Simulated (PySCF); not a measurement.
# GeH2Cl− (SMILES [Cl][GeH2-]): B3LYP/STO-3G

What is the vertical singlet–triplet gap of GeH2Cl− at B3LYP/STO-3G? The job is set up through a Python script.

The calculation is run with PySCF 2.14.0.

12 further runs of the same task are left out: 12 set aside as unsound or not needed.

## (1) The molecule

GeH2Cl− has 4 atoms, charge -1, and is taken as a singlet. As SMILES, `[Cl][GeH2-]`. Geometry: a GFN2-xTB relaxation, a rough one for these elements and not checked as a minimum.

Bond lengths: Cl1–Ge2 2.321 Å, Ge2–H3 1.756 Å, Ge2–H4 1.757 Å. Angles: Cl1–Ge2–H3 93.9°, Cl1–Ge2–H4 93.5°, H3–Ge2–H4 86.7°.

## (2) The energy at B3LYP/STO-3G

The input, job.py:

```python
from pyscf import gto, dft

system = gto.Mole()
system.atom = [
    ('Cl', (-1.566020, 0.389730, 1.014420)),
    ('Ge', (0.036260, -0.806600, -0.163840)),
    ('H', (0.151880, 0.384060, -1.448900)),
    ('H', (1.377880, 0.032810, 0.598330)),
]
system.verbose = 3
system.spin = 0
system.basis = 'sto-3g'
system.max_memory = 1860
system.charge = -1
system.build()

ks = dft.RKS(system, xc='b3lyp')
ks.grids.level = 5
ks.conv_tol = 1e-10
ks.kernel()
if not ks.converged:
    ks = ks.newton().run(ks.mo_coeff, ks.mo_occ)

e_tot = ks.e_tot
print('Final energy', e_tot)
```

The run is started by

```console
$ OMP_NUM_THREADS=1 python job.py
```

The log of the run:

```text
converged SCF energy = -2509.32441499029
Final energy -2509.324414990286
```

Run time: 3.9 s. Hardware: 1 thread of Intel Xeon Platinum 8488C (Sapphire Rapids), shared host; peak memory 0.24 GiB.

## (3) The triplet at the same level

The input, job.py:

```python
from pyscf import gto, dft

system = gto.M(
    atom=[
    ('Cl', (-1.566020, 0.389730, 1.014420)),
    ('Ge', (0.036260, -0.806600, -0.163840)),
    ('H', (0.151880, 0.384060, -1.448900)),
    ('H', (1.377880, 0.032810, 0.598330)),
],
    spin=2,
    max_memory=1860,
    verbose=3,
    charge=-1,
    basis='sto-3g',
)

mf = dft.UKS(system, xc='b3lyp')
mf.conv_tol = 1e-10
mf.grids.level = 5
mf.kernel()
if not mf.converged:
    mf = mf.newton().run(mf.mo_coeff, mf.mo_occ)

e_final = mf.e_tot
print('E(%s) = %.9f' % ('B3LYP', e_final))
```

The run is started by

```console
$ OMP_NUM_THREADS=1 python job.py
```

The log of the run:

```text
WARN: HOMO -0.232648604234631 >= LUMO -0.443465352935646

WARN: HOMO 0.44694908569776 >= LUMO 0.432333138035026

WARN: HOMO 0.350367354318848 >= LUMO 0.191753336964134

WARN: HOMO 0.331499222625856 >= LUMO 0.208373036919403

WARN: HOMO 0.316394190749452 >= LUMO 0.171063001060239

WARN: HOMO 0.320965739543756 >= LUMO 0.180859765619793

WARN: HOMO 0.321827919647261 >= LUMO 0.184925329050542

WARN: HOMO 0.316225384315696 >= LUMO 0.189843935775086

WARN: HOMO 0.314141759425053 >= LUMO 0.189569689758904

WARN: HOMO 0.313838847898921 >= LUMO 0.18900276195075

WARN: HOMO 0.315926150407707 >= LUMO 0.192211087094722

WARN: HOMO 0.316274134072006 >= LUMO 0.193008988564713

WARN: HOMO 0.316248393051223 >= LUMO 0.194043511402326

WARN: HOMO 0.316248678486766 >= LUMO 0.193214100368661

WARN: HOMO 0.316181355909349 >= LUMO 0.191986038360262

WARN: HOMO 0.316235469774166 >= LUMO 0.192922371450062

WARN: HOMO 0.316178841194183 >= LUMO 0.190491985989795

WARN: HOMO 0.316100812674961 >= LUMO 0.190627272270172

WARN: HOMO 0.316104152556741 >= LUMO 0.190661818620476

WARN: HOMO 0.316064605960189 >= LUMO 0.190493009578932

WARN: HOMO 0.316080443179252 >= LUMO 0.192910133203442

WARN: HOMO 0.316307457861476 >= LUMO 0.195148540565281

WARN: HOMO 0.316301399889541 >= LUMO 0.193760770371114

WARN: HOMO 0.316165892897896 >= LUMO 0.192510817130047

WARN: HOMO 0.316162165635011 >= LUMO 0.193148975741554

WARN: HOMO 0.316116599789476 >= LUMO 0.192103656378029

WARN: HOMO 0.316167605349397 >= LUMO 0.19246806127193

WARN: HOMO 0.316181644621826 >= LUMO 0.191772876993124

WARN: HOMO 0.316122347282983 >= LUMO 0.191025264522452

WARN: HOMO 0.316152773998659 >= LUMO 0.192247682303583

WARN: HOMO 0.316127361943628 >= LUMO 0.191735810211848

WARN: HOMO 0.316118462224687 >= LUMO 0.192063097497178

WARN: HOMO 0.316120177638888 >= LUMO 0.192065212991523

WARN: HOMO 0.316120786529026 >= LUMO 0.192061934988073

WARN: HOMO 0.316120457145763 >= LUMO 0.192073478406499

WARN: HOMO 0.316122182702673 >= LUMO 0.192053259865775

WARN: HOMO 0.316122135194445 >= LUMO 0.192054347971781

WARN: HOMO 0.316122662048701 >= LUMO 0.192055668667048

WARN: HOMO 0.316122677745721 >= LUMO 0.192052649429213

WARN: HOMO 0.316123140895486 >= LUMO 0.192050987224085

WARN: HOMO 0.31612319460103 >= LUMO 0.192050592330211

WARN: HOMO 0.316123483293219 >= LUMO 0.19205047795598

WARN: HOMO 0.316123669630253 >= LUMO 0.192050628089432

WARN: HOMO 0.316123902111941 >= LUMO 0.192051146306447

converged SCF energy = -2509.134375637  <S^2> = 2.0005611  2S+1 = 3.0003741
E(B3LYP) = -2509.134375637
```

Run time: 20 s. Hardware: 1 thread of Intel Xeon Platinum 8488C (Sapphire Rapids), shared host; peak memory 0.25 GiB.

## (4) What came out

Level: B3LYP/STO-3G.

| quantity | value |
| --- | --- |
| singlet: total energy | -2509.32441 Eh |
| singlet: HOMO energy | 4.49 eV |
| singlet: LUMO energy | 10.81 eV |
| singlet: HOMO–LUMO gap (to an unbound level, set by the basis) | 6.32 eV |
| triplet: total energy | -2509.13438 Eh |
| triplet: HOMO energy (highest over α and β) | 8.60 eV |
| triplet: ⟨S²⟩ | 2.001 |
| vertical energy of the triplet above the singlet | 5.171 eV |

What this shows: At this shape the triplet lies 5.17 eV (499 kJ/mol) above the singlet. For an anion a state so high probably lies above electron detachment. In a minimal basis such a difference can be off by several eV, whatever the method. Mulliken charges (singlet) run from -0.55 on Cl1 to +0.02 on Ge2; they depend strongly on the basis. The HOMO (singlet) lies at positive energy, 4.49 eV; only total energies tell whether the electron is bound. Mulliken charges (triplet) run from -0.56 on Cl1 to -0.07 on Ge2; they depend strongly on the basis. The HOMO (triplet) lies at positive energy, 8.60 eV; only total energies tell whether the electron is bound.
